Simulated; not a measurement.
# k/cubic_perovskite: the band gap up the ladder of functionals

The task here is to estimate one member of a computed series from the others.

Code: an electronic-structure code. PAW datasets, plane waves. All values are calculated for a non-magnetic cell, which may be hypothetical.

### The structure to begin with

The cell was relaxed beforehand with r2SCAN.

Space group P4/mmm (No. 123), tetragonal; conventional cell a = 3.871 Å, c = 7.657 Å, 11.47 Å³ an atom. Sr has 12 O at 2.69–2.75 Å; Ti has 6 O at 1.94–1.97 Å; O has 2 Ti at 1.94 Å and 4 Sr at 2.75 Å; O has 1 Ge at 1.86 Å and 1 Ti at 1.97 Å and 4 Sr at 2.74 Å; Ge has 6 O at 1.86–1.94 Å.

The structure in full:

```cif
data_structure
_symmetry_space_group_name_H-M 'P4/mmm'
_symmetry_Int_Tables_number 123
_cell_length_a 3.8712
_cell_length_b 3.8712
_cell_length_c 7.6570
_cell_angle_alpha 90.000
_cell_angle_beta 90.000
_cell_angle_gamma 90.000
_cell_volume 114.75
loop_
_atom_site_label
_atom_site_type_symbol
_atom_site_symmetry_multiplicity
_atom_site_Wyckoff_symbol
_atom_site_fract_x
_atom_site_fract_y
_atom_site_fract_z
_atom_site_occupancy
Sr1 Sr 2 g 0.00000 0.00000 0.74488 1
Ti1 Ti 1 c 0.50000 0.50000 0.00000 1
O1 O 2 f 0.00000 0.50000 0.00000 1
O2 O 2 h 0.50000 0.50000 0.74313 1
Ge1 Ge 1 d 0.50000 0.50000 0.50000 1
O3 O 2 e 0.00000 0.50000 0.50000 1
```

The first run:

input.yaml

```yaml
crystal:
  lattice:
    - [3.8711991367, 0.0, 0.0]
    - [0.0, 3.8711991367, 0.0]
    - [0.0, 0.0, 7.6569751172]
  atoms:
    - { symbol: Sr, position: [0.0, 0.0, 0.7448806404] }
    - { symbol: Ti, position: [0.5, 0.5, 0.0] }
    - { symbol: O, position: [0.0, 0.5, 0.0] }
    - { symbol: O, position: [0.5, 0.0, 0.0] }
    - { symbol: O, position: [0.5, 0.5, 0.7431273275] }
    - { symbol: Sr, position: [0.0, 0.0, 0.2551193596] }
    - { symbol: Ge, position: [0.5, 0.5, 0.5] }
    - { symbol: O, position: [0.0, 0.5, 0.5] }
    - { symbol: O, position: [0.5, 0.0, 0.5] }
    - { symbol: O, position: [0.5, 0.5, 0.2568726725] }
kpoints:
  mp_grid: { grid: [6, 6, 4] }
  band_path:
    path:
      - [[0.0, 0.0, 0.0], [-9.868367032539e-51, 0.5, 0.0], [0.5, 0.5, 0.0], [0.0, 0.0, 0.0], [0.0, 0.0, 0.5], [-9.868367032539e-51, 0.5, 0.5], [0.5, 0.5, 0.5], [0.0, 0.0, 0.5]]
      - [[-9.868367032539e-51, 0.5, 0.0], [-9.868367032539e-51, 0.5, 0.5]]
      - [[0.5, 0.5, 0.0], [0.5, 0.5, 0.5]]
    npoints: 10
hamiltonian:
  xc: pbe
scf:
  occupations: { method: fermi_dirac, width: 0.02 }
  n_extra_bands: 6
output:
  forces: true
  stress: true
  eigenvalues: true
  write_density: true
  write_potential: true
  elf: true
  volumetric_format: npy
```

Launch:

```
dft run input.yaml --threads 2 --pin off --max-ram 29491MiB --backend cpu --events-out ev --progress --plain --runs-dir out
```

Among the steps run: PBE bands along the symmetry lines; r2SCAN; HSE06; Single point with PBE+SOC; PBE0.

One table of the session follows, with a row left open; its other results are not shown here.

| level | gap (eV) |
| --- | --- |
| PBE | 1.83 |
| r2SCAN | 2.21 |
| HSE06 | ? |
| PBE+SOC | 1.83 |
| PBE0 | 4.07 |

Estimate the missing values for HSE06.

The run gave: gap (eV): 3.32. In the column «gap (eV)» it lies between r2SCAN (2.21) and PBE0 (4.07).

Meshes: PBE 6×6×4, r2SCAN 6×6×4, HSE06 4×4×2, PBE+SOC 6×6×4, PBE0 4×4×2

The gap runs from 1.83 eV (PBE+SOC) to 4.07 eV (PBE0). PBE reaches 55 % of the HSE06 value, and r2SCAN 67 %. PBE0 lies 0.74 eV above HSE06, which differs from it by screening the long-range exchange.

Caveats from the session: Warnings in the runs' records: stress scf threshold loose, stress exchange threshold loose.

Run times: 5 timed runs behind this (inputs of 10 atoms) needed 11 to 59 s of wall time each (median 15 s), on 2 threads of AMD EPYC 7R13 (Zen 3), plus one NVIDIA H100 GPU for 3 of the runs. For example: PBE band structure, 11 s on 2 threads; r2SCAN single point, 14 s on 2 threads; HSE06 single point, 47 s on one NVIDIA H100 GPU, with 2 threads; PBE0 single point, 59 s on one NVIDIA H100 GPU, with 2 threads. This isn't a like-for-like benchmark. The hosts were shared, and the program was a development build.
